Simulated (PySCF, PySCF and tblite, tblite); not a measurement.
# ethyl 2-butynoate (C6H8O2): conformers and averaged spectra

Which conformers does ethyl 2-butynoate (C6H8O2) (`CC#CC(=O)OCC`) populate, and what do their averaged NMR parameters look like?

Programs: PySCF 2.14.0 with density-fitted response routines of our own, and tblite 0.8.0. All values are computed, except where a source is named. Atoms count from 0 throughout.

### 1 The molecule as given

16 atoms, charge 0, multiplicity 1; geometry from: MMFF94s geometry.

Bonds of the start (Å): C0–C1 1.45, C0–H10 1.10, C0–H8 1.10, C0–H9 1.10, C1–C2 1.22, C2–C3 1.43, C3–O4 1.23, C3–O5 1.36, C6–C7 1.52, C6–H11 1.10, C6–H12 1.11, C7–H13 1.10, C7–H14 1.08, C7–H15 1.10, O5–C6 1.44.

### 2 GFN2-xTB relaxation, conformer 1

The job: settings as JSON, then the geometry in Å.

```
{"job": {"xc": "GFN2-xTB", "basis": "xTB", "kind": "relax"}, "charge": 0, "multiplicity": 1}
C     -3.846800     0.513400    -0.694000
C     -2.489000     0.339300    -0.228700
C     -1.348100     0.183700     0.176900
C     -0.006400     0.019300     0.637100
O      0.369900     0.514900     1.699600
O      0.729400    -0.750100    -0.203500
C      2.092300    -0.973400     0.196900
C      2.985400     0.157400    -0.284400
H     -4.566300     0.074800     0.010000
H     -4.096800     1.577800    -0.796300
H     -4.000300     0.034900    -1.668000
H      2.404600    -1.921500    -0.257500
H      2.166000    -1.105400     1.296300
H      2.895000     0.267700    -1.376600
H      4.022800    -0.032000    -0.036400
H      2.680700     1.108100     0.170800
```

Run with:

```console
$ OMP_NUM_THREADS=1 python ens_run.py task.json out
```

One launch serves the whole session.

Output:

```text
step      E/eV     max force
  0    -680.28506    2.013
  1    -680.26109    4.447
  2    -680.35063    1.034
  3    -680.35354    1.366
  4    -680.36979    0.225
  5    -680.37429    0.189
  6    -680.37920    0.279
  7    -680.38221    0.208
  8    -680.38411    0.111
  9    -680.38518    0.116
 10    -680.38585    0.083
 11    -680.38628    0.043
 12    -680.38654    0.037
 13    -680.38654    0.037
 14    -680.38663    0.031
 15    -680.38684    0.060
 16    -680.38689    0.080
 17    -680.38693    0.060
 18    -680.38702    0.034
 19    -680.38710    0.023
 20    -680.38715    0.023
 21    -680.38719    0.016
 22    -680.38723    0.016
 23    -680.38725    0.015
 24    -680.38728    0.012
 25    -680.38729    0.007
 26    -680.38730    0.006
 27    -680.38730    0.005
 28    -680.38730    0.005
 29    -680.38731    0.006
 30    -680.38732    0.007
 31    -680.38733    0.008
 32    -680.38734    0.008
 33    -680.38735    0.008
 34    -680.38736    0.008
 35    -680.38737    0.009
 36    -680.38738    0.009
 37    -680.38740    0.008
 38    -680.38741    0.008
 39    -680.38742    0.008
 40    -680.38743    0.006
 41    -680.38743    0.006
 42    -680.38744    0.006
 43    -680.38745    0.007
 44    -680.38746    0.006
 45    -680.38746    0.005
 46    -680.38746    0.005
 47    -680.38746    0.005
 48    -680.38747    0.004
```

Gain 0.102 eV; displacement 0.03 Å root mean square.

GFN2-xTB relaxation, conformer 2:

The job: settings as JSON, then the geometry in Å.

```
{"job": {"xc": "GFN2-xTB", "basis": "xTB", "kind": "relax"}, "charge": 0, "multiplicity": 1}
C      3.941800    -0.266700    -0.508000
C      2.546900     0.179900    -0.323900
C      1.426200     0.535900    -0.152000
C      0.055500     0.985300     0.026900
O     -0.215000     2.154300     0.219400
O     -0.829500    -0.055600    -0.011100
C     -2.187000     0.341700     0.173100
C     -3.047700    -0.899200     0.109100
H      3.988000    -1.353700    -0.624300
H      4.362200     0.194100    -1.396400
H      4.550100     0.011100     0.349300
H     -2.485400     1.036700    -0.610600
H     -2.311300     0.816300     1.166600
H     -2.755200    -1.625100     0.872400
H     -2.935000    -1.394900    -0.859900
H     -4.112000    -0.651100     0.253800
```

Output:

```text
step      E/eV     max force
  0    -680.26045    2.812
  1    -680.18671    5.522
  2    -680.34306    0.524
  3    -680.35000    0.351
  4    -680.35485    0.387
  5    -680.35780    0.121
  6    -680.36008    0.185
  7    -680.36163    0.189
  8    -680.36271    0.092
  9    -680.36356    0.060
 10    -680.36418    0.080
 11    -680.36458    0.064
 12    -680.36481    0.034
 13    -680.36481    0.034
 14    -680.36490    0.029
 15    -680.36497    0.149
 16    -680.36510    0.054
 17    -680.36515    0.031
 18    -680.36524    0.016
 19    -680.36531    0.028
 20    -680.36537    0.024
 21    -680.36541    0.017
 22    -680.36544    0.012
 23    -680.36547    0.015
 24    -680.36549    0.017
 25    -680.36552    0.011
 26    -680.36553    0.010
 27    -680.36554    0.011
 28    -680.36555    0.011
 29    -680.36555    0.009
 30    -680.36556    0.007
 31    -680.36557    0.006
 32    -680.36558    0.005
 33    -680.36558    0.004
```

Gain 0.105 eV; displacement 0.03 Å root mean square.

### 3 Shieldings, conformer 1: B97-2/pcSseg-1 in dichloromethane

The job: settings as JSON, then the geometry in Å.

```
{"job": {"xc": "B97-2", "basis": "pcSseg-1", "solvent": "dichloromethane", "kind": "nmr", "pop": true}, "charge": 0, "multiplicity": 1}
C     -3.839048     0.510345    -0.690696
C     -2.485904     0.323371    -0.234712
C     -1.351805     0.155814     0.129867
C     -0.012319     0.016420     0.635512
O      0.383998     0.522672     1.654774
O      0.722286    -0.758415    -0.174608
C      2.082146    -0.968218     0.198700
C      2.973607     0.167188    -0.284794
H     -4.530884     0.071683     0.027599
H     -4.051426     1.575340    -0.778598
H     -3.978904     0.034240    -1.660395
H      2.361375    -1.915124    -0.268532
H      2.143252    -1.057454     1.288857
H      2.876970     0.289128    -1.361098
H      4.009062    -0.054783    -0.042956
H      2.689995     1.096737     0.203085
```

Output:

```text
coarse grid: 13648 points
cycle   1  E = -383.4541569547  dE =  1.215e+00  |g| = 9.243e-01  |ddm| = 3.930e+00
cycle   2  E = -383.1660973766  dE =  2.881e-01  |g| = 1.549e+00  |ddm| = 2.248e+00
cycle   3  E = -383.5997221385  dE = -4.336e-01  |g| = 2.759e-01  |ddm| = 1.662e+00
cycle   4  E = -383.6138162310  dE = -1.409e-02  |g| = 8.569e-02  |ddm| = 2.647e-01
cycle   5  E = -383.6149565769  dE = -1.140e-03  |g| = 2.629e-02  |ddm| = 6.937e-02
cycle   6  E = -383.6151061652  dE = -1.496e-04  |g| = 5.781e-03  |ddm| = 2.626e-02
cycle   7  E = -383.6151118164  dE = -5.651e-06  |g| = 3.177e-03  |ddm| = 6.469e-03
cycle   8  E = -383.6151140885  dE = -2.272e-06  |g| = 7.993e-04  |ddm| = 2.582e-03
final grid: 132640 points
cycle   9  E = -383.6802861081  dE = -6.106e-05  |g| = 6.513e-03  |ddm| = 6.976e-02
cycle  10  E = -383.6802789562  dE =  7.152e-06  |g| = 9.203e-03  |ddm| = 1.197e-02
cycle  11  E = -383.6802931814  dE = -1.423e-05  |g| = 9.732e-04  |ddm| = 7.124e-03
cycle  12  E = -383.6802933552  dE = -1.737e-07  |g| = 4.045e-04  |ddm| = 1.039e-03
cycle  13  E = -383.6802933851  dE = -2.997e-08  |g| = 1.791e-04  |ddm| = 4.023e-04
cycle  14  E = -383.6802933919  dE = -6.763e-09  |g| = 2.738e-05  |ddm| = 1.504e-04
cycle  15  E = -383.6802933921  dE = -1.723e-10  |g| = 6.632e-06  |ddm| = 2.505e-05
converged SCF energy = -383.6802933921

GIAO shielding tensors (ppm)
atom      isotropic    diamagn.    paramagn.     s11        s22        s33       span
  0 C      181.532     254.053     -72.522    172.747    174.611    197.237     24.490
  1 C       91.123     266.915    -175.792      1.982     24.297    247.091    245.109
  2 C      111.045     246.237    -135.193     23.598     35.419    274.116    250.518
  3 C       27.877     259.735    -231.858    -65.352     71.366     77.616    142.968
  4 O      -73.651     408.302    -481.953   -334.345   -196.424    309.817    644.162
  5 O      107.971     407.429    -299.458    -69.674    176.431    217.155    286.830
  6 C      122.976     243.642    -120.666     81.527    122.180    165.220     83.693
  7 C      169.551     248.779     -79.228    150.076    173.136    185.439     35.363
  8 H       29.429      26.608       2.821     24.544     27.427     36.317     11.773
  9 H       29.414      27.739       1.674     24.505     27.506     36.229     11.724
 10 H       29.482      28.935       0.548     24.243     27.760     36.443     12.200
 11 H       27.737      29.141      -1.404     22.504     27.735     32.972     10.469
 12 H       26.812      30.491      -3.679     22.957     26.995     30.485      7.529
 13 H       30.503      30.358       0.145     26.768     28.666     36.074      9.306
 14 H       30.733      26.824       3.909     26.806     27.504     37.890     11.085
 15 H       30.245      31.562      -1.317     25.788     30.364     34.583      8.796
```

It took 23 s on 1 thread of Intel Xeon at 2.60GHz, shared host; peak memory 0.92 GiB.

In short: HOMO -7.71 eV, LUMO -1.16 eV; dipole 2.90 D.

### 4 Single-point energy, conformer 1: B3LYP/def2-SVP in dichloromethane

The job, as its differences from that of step 3:

```diff
@@ -1,2 +1,2 @@
-{"job": {"xc": "B97-2", "basis": "pcSseg-1", "solvent": "dichloromethane", "kind": "nmr", "pop": true}, "charge": 0, "multiplicity": 1}
+{"job": {"xc": "B3LYP", "basis": "def2-SVP", "solvent": "dichloromethane", "kind": "sp"}, "charge": 0, "multiplicity": 1}
 C     -3.839048     0.510345    -0.690696
```

Output:

```text
coarse grid: 13648 points
cycle   1  E = -383.3127603572  dE =  1.171e+00  |g| = 9.529e-01  |ddm| = 4.498e+00
cycle   2  E = -382.9570683553  dE =  3.557e-01  |g| = 1.660e+00  |ddm| = 2.833e+00
cycle   3  E = -383.4712912736  dE = -5.142e-01  |g| = 3.052e-01  |ddm| = 1.934e+00
cycle   4  E = -383.4891877226  dE = -1.790e-02  |g| = 9.336e-02  |ddm| = 3.740e-01
cycle   5  E = -383.4906006774  dE = -1.413e-03  |g| = 2.970e-02  |ddm| = 9.530e-02
cycle   6  E = -383.4908042331  dE = -2.036e-04  |g| = 6.027e-03  |ddm| = 3.176e-02
cycle   7  E = -383.4908108033  dE = -6.570e-06  |g| = 3.135e-03  |ddm| = 8.405e-03
final grid: 132640 points
cycle   8  E = -383.5747290024  dE = -2.765e-05  |g| = 9.702e-03  |ddm| = 3.522e-02
cycle   9  E = -383.5746667733  dE =  6.223e-05  |g| = 1.860e-02  |ddm| = 2.490e-02
cycle  10  E = -383.5747509614  dE = -8.419e-05  |g| = 2.348e-03  |ddm| = 1.740e-02
cycle  11  E = -383.5747522801  dE = -1.319e-06  |g| = 2.963e-04  |ddm| = 2.020e-03
cycle  12  E = -383.5747522923  dE = -1.221e-08  |g| = 1.476e-04  |ddm| = 4.063e-04
cycle  13  E = -383.5747522960  dE = -3.722e-09  |g| = 5.655e-05  |ddm| = 1.516e-04
cycle  14  E = -383.5747522966  dE = -6.107e-10  |g| = 1.563e-05  |ddm| = 6.493e-05
converged SCF energy = -383.5747522966
```

Run time: 7.8 s. Hardware: 1 thread of Intel Xeon at 2.60GHz, shared host; peak memory 0.73 GiB.

In short: HOMO -7.54 eV, LUMO -1.12 eV; dipole 2.77 D.

### 5 Shieldings, conformer 2: B97-2/pcSseg-1 in dichloromethane

The job: settings as JSON, then the geometry in Å.

```
{"job": {"xc": "B97-2", "basis": "pcSseg-1", "solvent": "dichloromethane", "kind": "nmr", "pop": false}, "charge": 0, "multiplicity": 1}
C      3.915707    -0.264759    -0.505844
C      2.551146     0.154611    -0.317670
C      1.405341     0.486259    -0.162279
C      0.066654     0.972829     0.033690
O     -0.218520     2.130432     0.212527
O     -0.820296    -0.028703    -0.007789
C     -2.185546     0.340344     0.178273
C     -3.035913    -0.913440     0.104429
H      3.965174    -1.346494    -0.623404
H      4.325157     0.212464    -1.395539
H      4.511283     0.030400     0.357333
H     -2.467322     1.060122    -0.599477
H     -2.289112     0.835893     1.150933
H     -2.734022    -1.616633     0.876003
H     -2.916468    -1.390662    -0.864522
H     -4.080861    -0.653718     0.247630
```

Output:

```text
coarse grid: 13648 points
cycle   1  E = -383.4545284560  dE =  1.218e+00  |g| = 9.263e-01  |ddm| = 3.913e+00
cycle   2  E = -383.1639429430  dE =  2.906e-01  |g| = 1.554e+00  |ddm| = 2.333e+00
cycle   3  E = -383.6012487398  dE = -4.373e-01  |g| = 2.708e-01  |ddm| = 1.713e+00
cycle   4  E = -383.6147680373  dE = -1.352e-02  |g| = 8.642e-02  |ddm| = 2.704e-01
cycle   5  E = -383.6159383625  dE = -1.170e-03  |g| = 2.587e-02  |ddm| = 7.272e-02
cycle   6  E = -383.6160837811  dE = -1.454e-04  |g| = 5.809e-03  |ddm| = 2.760e-02
cycle   7  E = -383.6160895037  dE = -5.723e-06  |g| = 3.193e-03  |ddm| = 6.835e-03
cycle   8  E = -383.6160917882  dE = -2.285e-06  |g| = 8.220e-04  |ddm| = 2.644e-03
final grid: 132640 points
cycle   9  E = -383.6811549051  dE = -6.178e-05  |g| = 6.305e-03  |ddm| = 7.725e-02
cycle  10  E = -383.6811486931  dE =  6.212e-06  |g| = 8.758e-03  |ddm| = 1.197e-02
cycle  11  E = -383.6811615169  dE = -1.282e-05  |g| = 9.203e-04  |ddm| = 6.804e-03
cycle  12  E = -383.6811616777  dE = -1.608e-07  |g| = 3.441e-04  |ddm| = 9.694e-04
cycle  13  E = -383.6811616994  dE = -2.168e-08  |g| = 1.842e-04  |ddm| = 3.567e-04
cycle  14  E = -383.6811617074  dE = -8.036e-09  |g| = 2.893e-05  |ddm| = 1.592e-04
cycle  15  E = -383.6811617076  dE = -1.905e-10  |g| = 7.895e-06  |ddm| = 2.924e-05
converged SCF energy = -383.6811617076

GIAO shielding tensors (ppm)
atom      isotropic    diamagn.    paramagn.     s11        s22        s33       span
  0 C      181.575     254.289     -72.713    172.825    174.597    197.304     24.479
  1 C       91.465     266.695    -175.230      2.203     23.797    248.395    246.192
  2 C      111.229     245.162    -133.933     23.790     35.945    273.952    250.162
  3 C       27.731     258.604    -230.873    -64.683     73.301     74.575    139.259
  4 O      -82.075     408.382    -490.457   -335.770   -211.784    301.328    637.098
  5 O      106.542     408.052    -301.510    -79.627    180.345    218.908    298.535
  6 C      121.774     244.078    -122.304    100.431    104.657    160.233     59.802
  7 C      170.506     247.251     -76.745    157.312    169.410    184.797     27.485
  8 H       29.494      29.841      -0.347     24.267     27.795     36.418     12.151
  9 H       29.425      26.669       2.756     24.542     27.445     36.288     11.745
 10 H       29.423      26.905       2.518     24.526     27.456     36.287     11.762
 11 H       27.551      30.544      -2.992     22.924     28.014     31.715      8.791
 12 H       27.549      30.796      -3.247     22.919     28.025     31.703      8.784
 13 H       30.316      30.251       0.065     26.506     28.545     35.898      9.393
 14 H       30.313      30.047       0.266     26.507     28.528     35.904      9.397
 15 H       30.476      26.132       4.344     26.327     27.699     37.402     11.075
```

Run time: 19 s. Hardware: 1 thread of Intel Xeon at 2.60GHz, shared host; peak memory 0.99 GiB.

In short: HOMO -7.71 eV, LUMO -1.14 eV; dipole 3.04 D.

### 6 Single-point energy, conformer 2: B3LYP/def2-SVP in dichloromethane

The job, as its differences from that of step 5:

```diff
@@ -1,2 +1,2 @@
-{"job": {"xc": "B97-2", "basis": "pcSseg-1", "solvent": "dichloromethane", "kind": "nmr", "pop": false}, "charge": 0, "multiplicity": 1}
+{"job": {"xc": "B3LYP", "basis": "def2-SVP", "solvent": "dichloromethane", "kind": "sp"}, "charge": 0, "multiplicity": 1}
 C      3.915707    -0.264759    -0.505844
```

Output:

```text
coarse grid: 13648 points
cycle   1  E = -383.3123855736  dE =  1.175e+00  |g| = 9.565e-01  |ddm| = 4.490e+00
cycle   2  E = -382.9520060035  dE =  3.604e-01  |g| = 1.668e+00  |ddm| = 2.748e+00
cycle   3  E = -383.4727824335  dE = -5.208e-01  |g| = 3.002e-01  |ddm| = 1.877e+00
cycle   4  E = -383.4900313772  dE = -1.725e-02  |g| = 9.429e-02  |ddm| = 3.668e-01
cycle   5  E = -383.4914826821  dE = -1.451e-03  |g| = 2.935e-02  |ddm| = 9.500e-02
cycle   6  E = -383.4916823634  dE = -1.997e-04  |g| = 6.061e-03  |ddm| = 3.089e-02
cycle   7  E = -383.4916889553  dE = -6.592e-06  |g| = 3.194e-03  |ddm| = 8.065e-03
cycle   8  E = -383.4916912579  dE = -2.303e-06  |g| = 9.345e-04  |ddm| = 3.163e-03
final grid: 132640 points
cycle   9  E = -383.5753470883  dE = -3.904e-05  |g| = 6.196e-03  |ddm| = 3.485e-02
cycle  10  E = -383.5753411006  dE =  5.988e-06  |g| = 8.269e-03  |ddm| = 1.207e-02
cycle  11  E = -383.5753557725  dE = -1.467e-05  |g| = 1.318e-03  |ddm| = 7.268e-03
cycle  12  E = -383.5753561165  dE = -3.439e-07  |g| = 2.849e-04  |ddm| = 1.224e-03
cycle  13  E = -383.5753561303  dE = -1.384e-08  |g| = 1.512e-04  |ddm| = 3.817e-04
cycle  14  E = -383.5753561351  dE = -4.809e-09  |g| = 2.591e-05  |ddm| = 1.585e-04
cycle  15  E = -383.5753561353  dE = -1.669e-10  |g| = 4.641e-06  |ddm| = 3.120e-05
converged SCF energy = -383.5753561353
```

Run time: 7.7 s. Hardware: 1 thread of Intel Xeon at 2.60GHz, shared host; peak memory 0.74 GiB.

This run: HOMO -7.53 eV, LUMO -1.10 eV; dipole 2.90 D.

### 7 Couplings, conformer 1: B3LYP/6-31G*+pcJ-1

The job: settings as JSON, then the geometry in Å.

```
{"job": {"xc": "B3LYP", "basis": {"default": "6-31G*", "H": "pcJ-1"}, "nuclei": ["H", "F", "P", "Si", "B"], "kind": "j"}, "charge": 0, "multiplicity": 1}
C     -3.839048     0.510345    -0.690696
C     -2.485904     0.323371    -0.234712
C     -1.351805     0.155814     0.129867
C     -0.012319     0.016420     0.635512
O      0.383998     0.522672     1.654774
O      0.722286    -0.758415    -0.174608
C      2.082146    -0.968218     0.198700
C      2.973607     0.167188    -0.284794
H     -4.530884     0.071683     0.027599
H     -4.051426     1.575340    -0.778598
H     -3.978904     0.034240    -1.660395
H      2.361375    -1.915124    -0.268532
H      2.143252    -1.057454     1.288857
H      2.876970     0.289128    -1.361098
H      4.009062    -0.054783    -0.042956
H      2.689995     1.096737     0.203085
```

Output:

```text
coarse grid: 13648 points
cycle   1  E = -383.7274638533  dE =  1.245e+00  |g| = 9.777e-01  |ddm| = 3.951e+00
cycle   2  E = -383.2770191605  dE =  4.504e-01  |g| = 1.799e+00  |ddm| = 2.537e+00
cycle   3  E = -383.8864989913  dE = -6.095e-01  |g| = 3.968e-01  |ddm| = 1.852e+00
cycle   4  E = -383.9180229432  dE = -3.152e-02  |g| = 1.080e-01  |ddm| = 4.154e-01
cycle   5  E = -383.9198750634  dE = -1.852e-03  |g| = 3.717e-02  |ddm| = 9.811e-02
cycle   6  E = -383.9201960307  dE = -3.210e-04  |g| = 6.755e-03  |ddm| = 3.756e-02
cycle   7  E = -383.9202049457  dE = -8.915e-06  |g| = 2.663e-03  |ddm| = 8.642e-03
final grid: 132640 points
cycle   8  E = -383.8542997524  dE = -2.383e-05  |g| = 9.666e-03  |ddm| = 4.795e-02
cycle   9  E = -383.8542359921  dE =  6.376e-05  |g| = 1.869e-02  |ddm| = 2.342e-02
cycle  10  E = -383.8543203093  dE = -8.432e-05  |g| = 3.403e-03  |ddm| = 1.734e-02
cycle  11  E = -383.8543231591  dE = -2.850e-06  |g| = 3.983e-04  |ddm| = 2.784e-03
cycle  12  E = -383.8543231817  dE = -2.264e-08  |g| = 2.066e-04  |ddm| = 4.810e-04
cycle  13  E = -383.8543231885  dE = -6.769e-09  |g| = 9.075e-05  |ddm| = 2.247e-04
cycle  14  E = -383.8543231901  dE = -1.641e-09  |g| = 2.226e-05  |ddm| = 8.932e-05
cycle  15  E = -383.8543231902  dE = -9.720e-11  |g| = 3.927e-06  |ddm| = 2.070e-05
converged SCF energy = -383.8543231902

Indirect spin-spin couplings (Hz)
  i      j    bonds     total        FC       PSO       DSO        SD
  8 H    9 H    2    -18.968   -18.451     2.415    -2.932         -
  8 H   10 H    2    -17.381   -16.840     2.425    -2.966         -
  8 H   13 H    8     -0.165    -0.004     0.296    -0.457         -
  8 H   14 H    8     -0.187     0.003     0.386    -0.576         -
  8 H   15 H    8     -0.179    -0.014     0.282    -0.446         -
  9 H   10 H    2    -17.056   -16.512     2.427    -2.971         -
  9 H   11 H    7     -0.228    -0.011     0.416    -0.633         -
 10 H   12 H    7     -0.233    -0.015     0.392    -0.611         -
 11 H   12 H    2    -11.000   -10.575     1.709    -2.133         -
 11 H   13 H    3      4.561     4.676     0.398    -0.513         -
 11 H   14 H    3      2.376     2.466     0.396    -0.485         -
 11 H   15 H    3     14.018    14.955     1.892    -2.829         -
 12 H   13 H    3     13.612    14.522     1.871    -2.780         -
 12 H   14 H    3      2.058     2.113     0.338    -0.394         -
 12 H   15 H    3      5.323     5.321     0.134    -0.133         -
 13 H   14 H    2    -14.319   -13.786     2.208    -2.741         -
 13 H   15 H    2    -12.687   -12.224     2.045    -2.508         -
 14 H   15 H    2    -14.829   -14.329     2.120    -2.621         -
```

Wall time 22 s (1 thread of Intel Xeon at 2.60GHz, shared host); peak memory 0.93 GiB.

In short: HOMO -7.17 eV, LUMO -0.79 eV; dipole 2.24 D.

[end of part 1 of 2]
